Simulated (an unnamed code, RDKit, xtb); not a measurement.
**C3H6AlNS: ranking a sample of isomers**

A sample of isomers of C3H6AlNS is drawn. Aim: find which of them has the lowest free energy at 298.15 K, then its properties. The sample is small against all isomers, and the most stable one of this formula need not be in it.

Plan: many cheap relaxations first (GFN2-xTB), then density-functional screening, relaxation at PBE-D3(BJ)/def2-SVP, vibrations (at GFN2-xTB) and a final energy. The numbers are computed, not measured.

2 further runs of the same task are left out: 2 set aside as unsound or not needed.

## 1. Drawing up candidates

Isomers were taken from a list of plausible structures; this is a sample, not all of them. That gives 4 candidates.

| label | SMILES | spin |
| --- | --- | --- |
| c331 | [CH3][Al]([SH])[CH2]C#N | singlet |
| c423 | [CH3][Al]([C]#N)[CH2]S | singlet |
| c824 | [CH3][AlH][C@@H](S)C#N | singlet |
| c981 | N#C[CH2][AlH][CH2]S | singlet |

Candidates are built by distance geometry, with a force field where one applies, in up to four conformers (letters a to d).

## 2. First filter: tight binding

All 13 starts are relaxed the same way. One of them, c981b (taken from a list of positional isomers, embedded by distance geometry and UFF), in full:

The input, start.xyz:

```xyz
12
c981b
C      0.207385    -0.495969    -1.750191
C     -0.117855    -0.099380    -0.421403
C     -1.557260    -3.171781     0.352151
Al    -0.190477    -1.762031     0.720156
N      0.460596    -0.729192    -2.874723
S     -1.341543    -3.860286    -1.337384
H      0.676225     0.557494     0.023300
H     -1.082198     0.416233    -0.326822
H      0.840959    -1.972235     1.915456
H     -1.413675    -3.997216     1.083897
H     -2.544722    -2.730631     0.479678
H     -1.832470    -2.678639    -1.914511
```

On the command line:

```bash
$ xtb start.xyz --gfn 2 --opt
```

Standard output, cut to the lines that bear on the results:

```text
* xtb version 6.7.1
[...]
          :  # basis functions                  42          :
[...]
          :  # electrons                        32          :
[...]
          :  Hamiltonian                  GFN2-xTB          :
[...]
          :  net charge                          0          :
          :  unpaired electrons                  0          :
[...]
   *** convergence criteria satisfied after 14 iterations ***
[...]
   *** GEOMETRY OPTIMIZATION CONVERGED AFTER 44 ITERATIONS ***
[...]
   *** convergence criteria satisfied after 3 iterations ***
[...]
         ::                     SUMMARY                     ::
         :::::::::::::::::::::::::::::::::::::::::::::::::::::
         :: total energy             -16.651813211688 Eh    ::
         :: gradient norm              0.000991306978 Eh/a0 ::
         :: HOMO-LUMO gap              4.012919705667 eV    ::
         ::.................................................::
         :: SCC energy               -16.882856127938 Eh    ::
         :: -> isotropic ES            0.041837633118 Eh    ::
         :: -> anisotropic ES          0.003073700733 Eh    ::
         :: -> anisotropic XC          0.015314740884 Eh    ::
         :: -> dispersion             -0.008496445018 Eh    ::
         :: repulsion energy           0.231042916250 Eh    ::
         :: add. restraining           0.000000000000 Eh    ::
         :: total charge              -0.000000000000 e     ::
         :::::::::::::::::::::::::::::::::::::::::::::::::::::
[...]
        16        2.0000           -0.3861376             -10.5073 (HOMO)
        17                         -0.2386655              -6.4944 (LUMO)
[...]
     #   Z          covCN         q      C6AA      α(0)
     1   6 C        1.981     0.121    28.090     8.559
     2   6 C        3.658    -0.163    23.987     7.029
     3   6 C        3.642    -0.140    23.594     6.983
     4  13 Al       3.442     0.345    93.891    19.745
     5   7 N        0.911    -0.291    27.509     7.586
     6  16 S        2.679    -0.198   149.455    20.576
     7   1 H        0.924     0.081     1.972     2.196
     8   1 H        0.924     0.077     2.015     2.220
     9   1 H        0.885    -0.136     7.051     4.156
    10   1 H        0.924     0.064     2.149     2.292
    11   1 H        0.924     0.065     2.141     2.288
    12   1 H        0.923     0.176     1.229     1.734
[...]
     #   Z sym  total        # sym  WBO       # sym  WBO       # sym  WBO
 ---------------------------------------------------------------------------
     1   6 C    3.949 --     5 N    2.749     2 C    1.086
     2   6 C    3.924 --     1 C    1.086     7 H    0.891     8 H    0.891
                             4 Al   0.868
     3   6 C    3.794 --     6 S    0.944    11 H    0.940    10 H    0.930
                             4 Al   0.901
     4  13 Al   3.441 --     3 C    0.901     9 H    0.874     2 C    0.868
                             6 S    0.415
     5   7 N    2.998 --     1 C    2.749
     6  16 S    2.344 --     3 C    0.944    12 H    0.925     4 Al   0.415
     7   1 H    0.993 --     2 C    0.891
     8   1 H    0.994 --     2 C    0.891
     9   1 H    0.981 --     4 Al   0.874
    10   1 H    0.996 --     3 C    0.930
[...]
molecular dipole:
                 x           y           z       tot (Debye)
 q only:        0.024       0.243       0.888
   full:        0.080       0.592       1.177       3.355
molecular quadrupole (traceless):
[...]
          | TOTAL ENERGY              -16.651813211688 Eh   |
          | GRADIENT NORM               0.000991306978 Eh/α |
          | HOMO-LUMO GAP               4.012919705667 eV   |
           -------------------------------------------------
[...]
```

## 3. What the search left

13 of the 13 relaxations converged. 13 distinct structures remain:

| label | start | SMILES after | spin | energy (kcal/mol) | note |
| --- | --- | --- | --- | --- | --- |
| c331b | drawn | [CH3][Al]([SH])[CH2]C#N | singlet | 0.0 |  |
| c331a | drawn | [CH3][Al]([SH])[CH2]C#N | singlet | 0.2 |  |
| c824b | drawn | [CH3][AlH]1[SH][CH]1[C][N] ‡ | singlet | 22.0 | bonds changed |
| c824c | drawn | [CH3][AlH]1[SH][CH]1[C][N] ‡ | singlet | 22.1 | bonds changed |
| c981b | drawn | [N][C][CH2][AlH]1[CH2][SH]1 ‡ | singlet | 22.7 | bonds changed |
| c981a | drawn | [N][C][CH2][AlH]1[CH2][SH]1 ‡ | singlet | 22.7 | bonds changed |
| c824a | drawn | [CH3][AlH]1[SH][CH]1[C][N] ‡ | singlet | 22.9 | bonds changed |
| c981d | drawn | [N][C][CH2][AlH]1[CH2][SH]1 ‡ | singlet | 23.2 | bonds changed |
| c981c | drawn | [N][C][CH2][AlH]1[CH2][SH]1 ‡ | singlet | 23.8 | bonds changed |
| c824d | drawn | [CH3][AlH]1[SH][CH]1[C][N] ‡ | singlet | 24.1 | bonds changed |
| c423b | drawn | [CH3][Al]1([C][N])[CH2][SH]1 ‡ | singlet | 35.9 | bonds changed |
| c423a | drawn | [CH3][Al]1([C][N])[CH2][SH]1 ‡ | singlet | 36.3 | bonds changed |
| c423c | drawn | [CH3][Al]([C]#N)[CH2]S | singlet | 42.4 |  |

‡ marks the bonded skeleton alone, with all bonds drawn single: no Lewis structure was assigned that passes a check against the bond lengths.

## 4. Single points on the low minima

A choice of the minima (the low ones first, few conformers of a pattern, up to a cap) and the lowest that fell apart get a single point at r2SCAN-D4/def2-SVP on the tight-binding geometry, and one at HF/STO-3G for comparison. The lowest singlets are also tried as triplets at the same geometry (label ending in t). Within 40 kcal/mol but not screened, among others: c824a, c981d, c981c, c824d. The first, c331b:

The input, input.yaml:

```yaml
crystal:
  periodic: [false, false, false]
  atoms:
    - {symbol: C, position_ang: [-1.202060, -2.938491, 2.007295]}
    - {symbol: C, position_ang: [0.697813, -0.668789, 0.103747]}
    - {symbol: C, position_ang: [0.201483, 0.071239, -1.012581]}
    - {symbol: Al, position_ang: [-0.515436, -2.294301, 0.268493]}
    - {symbol: N, position_ang: [-0.237211, 0.617409, -1.921177]}
    - {symbol: S, position_ang: [-0.996196, -3.291977, -1.629185]}
    - {symbol: H, position_ang: [-2.259462, -2.696451, 2.157997]}
    - {symbol: H, position_ang: [-0.653718, -2.522782, 2.858435]}
    - {symbol: H, position_ang: [-1.126642, -4.029080, 2.070548]}
    - {symbol: H, position_ang: [-0.743997, -2.191013, -2.332384]}
    - {symbol: H, position_ang: [1.752448, -0.909536, -0.078835]}
    - {symbol: H, position_ang: [0.642731, -0.046409, 1.003859]}
basis:
  gaussian:
    orbitals: def2-SVP
hamiltonian:
  xc: {name: r2SCAN}
  dispersion: d4
scf:
  lower_state_search: off
output:
  orbitals: {seedname: orbitals}
```

On the command line:

```bash
$ dft run input.yaml --threads 2 --pin off --max-ram 5220MiB --events-out events.jsonl --progress --plain --runs-dir runs
```

Standard output, cut to the lines that bear on the results:

```text
Warning: RAYON_NUM_THREADS=2 ignored (pool sized by the plan → 2); use --threads N
Functional definition: r2SCAN
  name "r2SCAN"
[...]
1392 factors; their error is unknown
[...]
mean field -22119.07391624 eV, -812.8609735749 hartree, gradient 9.4e-6 eV, S^2 0.000000; 0 other end points of the search recorded, 0 dependent functions left out
reference -22119.07392675 eV, -812.8609739614 hartree; 30, 30 occupied and 92, 92 virtual orbitals, 1392 factors
Total energy: -22119.14657260 eV, -812.8636436470 hartree
Checks for a lower state left out: stability, starts, cluster_reference, orbital_swaps, neighbouring_geometries, increment
```

It took 1.2 s on 2 threads of Intel Xeon 6975P-C (Granite Rapids), shared host; peak memory 0.17 GiB.

Relative energies in kcal/mol, each column from its lowest structure that stays in one piece:

| label | SMILES | spin | GFN2-xTB | HF/STO-3G | r2SCAN-D4/def2-SVP |
| --- | --- | --- | --- | --- | --- |
| c331b | [CH3][Al]([SH])[CH2]C#N | singlet | 0.0 | 0.0 | 0.0 |
| c331a | [CH3][Al]([SH])[CH2]C#N | singlet | 0.2 | 1.0 | 1.0 |
| c423b | [CH3][Al]1([C][N])[CH2][SH]1 ‡ | singlet | 35.9 | 13.1 | 21.5 |
| c423a | [CH3][Al]1([C][N])[CH2][SH]1 ‡ | singlet | 36.3 | 14.5 | 23.0 |
| c981a | [N][C][CH2][AlH]1[CH2][SH]1 ‡ | singlet | 22.7 | 38.9 | 35.4 |
| c981b | [N][C][CH2][AlH]1[CH2][SH]1 ‡ | singlet | 22.7 | 38.8 | 35.4 |
| c824c | [CH3][AlH]1[SH][CH]1[C][N] ‡ | singlet | 22.1 | 38.1 | 39.8 |
| c824b | [CH3][AlH]1[SH][CH]1[C][N] ‡ | singlet | 22.0 | 38.5 | 39.9 |
| c331bt | [CH3][Al]([SH])[CH2]C#N | triplet | – | – | 105.9 |
| c423bt | [CH3][Al]1([C][N])[CH2][SH]1 ‡ | triplet | – | – | 133.8 |

‡ marks the bonded skeleton alone, with all bonds drawn single: no Lewis structure was assigned that passes a check against the bond lengths.

Measured from c331b, GFN2-xTB misplaces c824b by 18 kcal/mol against r2SCAN-D4/def2-SVP, so minima dropped on its energies alone could hide the lowest isomer.

## 5. Refinement at PBE-D3(BJ)/def2-SVP

3 candidates are relaxed at PBE-D3(BJ)/def2-SVP (chosen among the lowest in one piece, one conformer a pattern). The first, c331b:

input.yaml: that of step 4 with these lines changed.

```diff
@@ -7,3 +7,3 @@
     - {symbol: Al, position_ang: [-0.515436, -2.294301, 0.268493]}
-    - {symbol: N, position_ang: [-0.237211, 0.617409, -1.921177]}
+    - {symbol: "N", position_ang: [-0.237211, 0.617409, -1.921177]}
     - {symbol: S, position_ang: [-0.996196, -3.291977, -1.629185]}
@@ -16,10 +16,5 @@
 basis:
-  gaussian:
-    orbitals: def2-SVP
-hamiltonian:
-  xc: {name: r2SCAN}
-  dispersion: d4
-scf:
-  lower_state_search: off
-output:
-  orbitals: {seedname: orbitals}
+  gaussian: {orbitals: def2-SVP}
+hamiltonian: {xc: pbe, dispersion: d3bj}
+scf: {lower_state_search: "off"}
+relax: {f_tol: 0.006}
```

On the command line:

```bash
$ dft run input.yaml --threads 2 --pin off --max-ram 5220MiB --events-out events.jsonl --progress --plain --runs-dir runs
```

Standard output, cut to the lines that bear on the results:

```text
Warning: RAYON_NUM_THREADS=2 ignored (pool sized by the plan → 2); use --threads N
[...]
Functional definition: PBE
  name "PBE"
[...]
1392 factors; their error is unknown
[...]
mean field -22108.74500439 eV, -812.4813930657 hartree, gradient 8.0e-7 eV, S^2 0.000000; 0 other end points of the search recorded, 0 dependent functions left out
[...]
reference -22108.74504372 eV, -812.4813945109 hartree; 30, 30 occupied and 92, 92 virtual orbitals, 1392 factors
relax step   1: F+E_penalty+E_count = -22109.03227020 eV  Δ(F+E_penalty+E_count) = +0.000e0 eV  max|allowed force component| = 2.787e0 eV/Å  Δτ_max = 0.0000 Å  (20 SCF iters, accepted)
[...]
relax step   8: F+E_penalty+E_count = -22109.21767990 eV  Δ(F+E_penalty+E_count) = -6.086e-3 eV  max|allowed force component| = 1.875e-1 eV/Å  Δτ_max = 0.0651 Å  (20 SCF iters, accepted)
[...]
Atom 3 at    -0.649526    -2.228273     0.283607 Å, force     0.001226    -0.001857     0.000317 eV/Å
Atom 4 at     0.524694     0.182803    -2.346141 Å, force    -0.001162    -0.000485    -0.000376 eV/Å
Atom 5 at    -1.300177    -3.095898    -1.616748 Å, force     0.000374     0.001193     0.000500 eV/Å
Atom 6 at    -1.617021    -2.417232     2.657249 Å, force     0.000422     0.000033     0.000352 eV/Å
Atom 7 at    -0.060517    -3.280396     2.555757 Å, force     0.000674    -0.000193    -0.000404 eV/Å
Atom 8 at    -1.546271    -4.039553     1.896139 Å, force     0.000304    -0.000206    -0.000474 eV/Å
Atom 9 at    -0.765975    -2.065467    -2.344084 Å, force    -0.000105    -0.000049    -0.000710 eV/Å
Atom 10 at     1.348298    -0.609959     0.647286 Å, force    -0.000658    -0.000264     0.000389 eV/Å
Atom 11 at    -0.193849     0.280340     0.775780 Å, force     0.000035     0.000363    -0.000175 eV/Å
Dipole moment:     0.001660    -0.126341     0.919603 e Å
Checks for a lower state left out: stability, starts, cluster_reference, orbital_swaps, neighbouring_geometries, increment
```

It took 32 s on 2 threads of Intel Xeon 6975P-C (Granite Rapids), shared host; peak memory 0.17 GiB.

Energy change by step (eV): 0.0000, -0.1259, -0.1414, -0.1473, -0.1613, -0.1733, -0.1793, -0.1854, -0.1886, -0.1901, -0.1907, -0.1912, -0.1916, -0.1915, -0.1920, -0.1913, -0.1922, -0.1924, -0.1924, -0.1926, -0.1927, -0.1928, -0.1926, -0.1928, -0.1928, -0.1929, -0.1929, -0.1929, -0.1929.

After the run. Bond lengths: C2–C3 1.444 Å, C1–Al4 1.955 Å, C2–Al4 2.012 Å, C3–N5 1.175 Å, Al4–S6 2.188 Å, C1–H7 1.111 Å, C1–H8 1.111 Å, C1–H9 1.108 Å, S6–H10 1.370 Å, C2–H11 1.112 Å, C2–H12 1.112 Å. Some angles: C2–C3–N5 174.4°, C3–C2–Al4 110.3°, C1–Al4–C2 120.9°, C1–Al4–S6 122.6°, C2–Al4–S6 116.5°, C3–C2–H11 110.8°, C3–C2–H12 110.8°, Al4–C2–H11 109.0°, Al4–C2–H12 109.0°, Al4–C1–H7 110.9°.

## 6. Ranking at PBE-D3(BJ)/def2-SVP

| label | spin | r2SCAN-D4/def2-SVP (kcal/mol) | PBE-D3(BJ)/def2-SVP, relaxed (kcal/mol) | time |
| --- | --- | --- | --- | --- |
| c331b | singlet | 0.0 | 0.0 | 32 s |
| c423b | singlet | 21.5 | 22.7 | 13 s |
| c981a | singlet | 35.4 | 33.4 | 13 s |

c331b: Bond lengths: C2–C3 1.444 Å, C1–Al4 1.955 Å, C2–Al4 2.012 Å, C3–N5 1.175 Å, Al4–S6 2.188 Å, C1–H7 1.111 Å, C1–H8 1.111 Å, C1–H9 1.108 Å, S6–H10 1.370 Å, C2–H11 1.112 Å, C2–H12 1.112 Å. Some angles: C2–C3–N5 174.4°, C3–C2–Al4 110.3°, C1–Al4–C2 120.9°, C1–Al4–S6 122.6°, C2–Al4–S6 116.5°, C3–C2–H11 110.8°, C3–C2–H12 110.8°, Al4–C2–H11 109.0°, Al4–C2–H12 109.0°, Al4–C1–H7 110.9°.

c423b: Bond lengths: C1–Al4 1.951 Å, C2–Al4 1.962 Å, C3–Al4 1.962 Å, C2–N5 1.176 Å, C3–S6 1.890 Å, C1–H7 1.111 Å, C1–H8 1.109 Å, C1–H9 1.109 Å, C3–H10 1.107 Å, C3–H11 1.105 Å, S6–H12 1.365 Å. Some angles: C1–Al4–C2 121.8°, C1–Al4–C3 126.2°, C2–Al4–C3 112.0°, Al4–C2–N5 178.6°, Al4–C3–S6 81.9°, Al4–C1–H7 111.0°, Al4–C1–H8 111.2°, Al4–C1–H9 111.8°, Al4–C3–H10 117.3°, Al4–C3–H11 126.3°.

c981a: Bond lengths: C1–C2 1.440 Å, C2–Al4 2.026 Å, C3–Al4 1.963 Å, C1–N5 1.178 Å, C3–S6 1.896 Å, C2–H7 1.110 Å, C2–H8 1.111 Å, Al4–H9 1.592 Å, C3–H10 1.105 Å, C3–H11 1.106 Å, S6–H12 1.377 Å. Some angles: C1–C2–Al4 107.3°, C2–C1–N5 172.5°, C2–Al4–C3 114.9°, Al4–C3–S6 79.6°, C1–C2–H7 110.9°, C1–C2–H8 110.8°, Al4–C2–H7 111.0°, Al4–C2–H8 108.9°, C2–Al4–H9 120.8°, C3–Al4–H9 124.0°.

## 7. Vibrations and thermal terms

The lowest few in one piece go on as finalists. In this search the thermal terms come from GFN2-xTB at its own nearest minimum. The first, c331b:

The input, start.xyz:

```xyz
12
c331b
C     -1.005185    -3.078647     2.007374
C      0.348328    -0.484228     0.177844
C      0.476955    -0.063671    -1.197851
Al    -0.649526    -2.228273     0.283607
N      0.524694     0.182803    -2.346141
S     -1.300177    -3.095898    -1.616748
H     -1.617021    -2.417232     2.657249
H     -0.060517    -3.280396     2.555757
H     -1.546271    -4.039553     1.896139
H     -0.765975    -2.065467    -2.344084
H      1.348298    -0.609959     0.647286
H     -0.193849     0.280340     0.775780
```

On the command line:

```bash
$ xtb start.xyz --gfn 2 --ohess tight
```

Standard output, cut to the lines that bear on the results:

```text
* xtb version 6.7.1
[...]
          :  # basis functions                  42          :
[...]
          :  # electrons                        32          :
[...]
          :  Hamiltonian                  GFN2-xTB          :
[...]
          :  net charge                          0          :
          :  unpaired electrons                  0          :
[...]
   *** convergence criteria satisfied after 14 iterations ***
[...]
   *** GEOMETRY OPTIMIZATION CONVERGED AFTER 9 ITERATIONS ***
[...]
   *** convergence criteria satisfied after 3 iterations ***
[...]
         ::                     SUMMARY                     ::
         :::::::::::::::::::::::::::::::::::::::::::::::::::::
         :: total energy             -16.687888018280 Eh    ::
         :: gradient norm              0.000421483052 Eh/a0 ::
         :: HOMO-LUMO gap              4.028191738206 eV    ::
         ::.................................................::
         :: SCC energy               -16.933785697146 Eh    ::
         :: -> isotropic ES            0.042509956265 Eh    ::
         :: -> anisotropic ES          0.002635317244 Eh    ::
         :: -> anisotropic XC          0.015373037267 Eh    ::
         :: -> dispersion             -0.007290714835 Eh    ::
         :: repulsion energy           0.245897678866 Eh    ::
         :: add. restraining           0.000000000000 Eh    ::
         :: total charge               0.000000000000 e     ::
         :::::::::::::::::::::::::::::::::::::::::::::::::::::
[...]
        16        2.0000           -0.3973048             -10.8112 (HOMO)
        17                         -0.2492715              -6.7830 (LUMO)
[...]
molecular dipole:
                 x           y           z       tot (Debye)
 q only:       -0.010      -0.215       1.380
   full:        0.156      -0.032       2.103       5.362
molecular quadrupole (traceless):
[...]
          | TOTAL ENERGY              -16.687888018279 Eh   |
          | TOTAL ENTHALPY            -16.601752258604 Eh   |
          | TOTAL FREE ENERGY         -16.646523824377 Eh   |
          | GRADIENT NORM               0.000421495816 Eh/α |
[...]
```

## 8. Zero-point energy and free-energy terms

As xtb prints them, at 298.15 K, with its own treatment of low modes:

| label | SMILES | spin | lowest mode (cm⁻¹) | zero-point (kcal/mol) | G − E (kcal/mol) |
| --- | --- | --- | --- | --- | --- |
| c331b | [CH3][Al]([SH])[CH2]C#N | singlet | 56i | 47.7 | 26.0 |
| c423b | [CH3][Al]1([C][N])[CH2][SH]1 ‡ | singlet | 19i | 47.4 | 25.0 |
| c981a | [N][C][CH2][AlH]1[CH2][SH]1 ‡ | singlet | 35 | 46.3 | 25.1 |

‡ marks the bonded skeleton alone, with all bonds drawn single: no Lewis structure was assigned that passes a check against the bond lengths.

c331b, c423b keep an imaginary mode, so the thermal terms were not taken at a true minimum.

## 9. Energies at the top level

Each finalist gets a single point at CCSD(T)/def2-SVP + MP2/def2-TZVPP - MP2/def2-SVP.

c331b, CCSD(T)/def2-SVP:

The input, input.yaml:

```yaml
crystal:
  periodic: [false, false, false]
  atoms:
    - symbol: C
      position_ang: [-1.005185, -3.078647, 2.007374]
    - symbol: C
      position_ang: [0.348328, -0.484228, 0.177844]
    - symbol: C
      position_ang: [0.476955, -0.063671, -1.197851]
    - symbol: Al
      position_ang: [-0.649526, -2.228273, 0.283607]
    - symbol: "N"
      position_ang: [0.524694, 0.182803, -2.346141]
    - symbol: S
      position_ang: [-1.300177, -3.095898, -1.616748]
    - symbol: H
      position_ang: [-1.617021, -2.417232, 2.657249]
    - symbol: H
      position_ang: [-0.060517, -3.280396, 2.555757]
    - symbol: H
      position_ang: [-1.546271, -4.039553, 1.896139]
    - symbol: H
      position_ang: [-0.765975, -2.065467, -2.344084]
    - symbol: H
      position_ang: [1.348298, -0.609959, 0.647286]
    - symbol: H
      position_ang: [-0.193849, 0.280340, 0.775780]
basis:
  gaussian: {orbitals: def2-SVP}
correlation: {method: ccsd_t, frozen_orbitals: {H: 0, S: 5, "N": 1, C: 1, Al: 5}}
```

On the command line:

```bash
$ dft run input.yaml --threads 2 --pin off --max-ram 5220MiB --events-out events.jsonl --progress --plain --runs-dir runs
```

Standard output, cut to the lines that bear on the results:

```text
Warning: RAYON_NUM_THREADS=2 ignored (pool sized by the plan → 2); use --threads N
Functional definition: HF
  name "HF"
[...]
1212 factors; integrals over basis functions are off by at most 1.3e-3 eV
[...]
mean field -22060.81070853 eV, -810.7198401841 hartree, gradient 2.4e-6 eV, S^2 0.000000; 0 other end points of the search recorded, 0 dependent functions left out
14 core orbitals not correlated: weight in the atoms' cores, before any rotation towards them, 1.000 or more for the frozen orbitals, at most 0.000 for the correlated occupied ones
reference -22060.81070853 eV, -810.7198401841 hartree; 16, 16 occupied and 92, 92 virtual orbitals, 1212 factors
second order -20.61087094 eV of doubles, -0.00000000 eV of singles
cycle   1  -21.25026568 eV  change   -6.4e-1 eV  update   1.2e-1
[...]
cycle  10  -22.03244379 eV  change    2.6e-5 eV  update   9.0e-6
perturbative correction -0.79660165 eV, -0.0292745708 hartree
Total energy: -22083.63975397 eV, -811.5587921299 hartree
```

Wall time 7.2 s (2 threads of Intel Xeon 6975P-C (Granite Rapids), shared host); peak memory 0.68 GiB.

(Continued in part 2 of 2.)
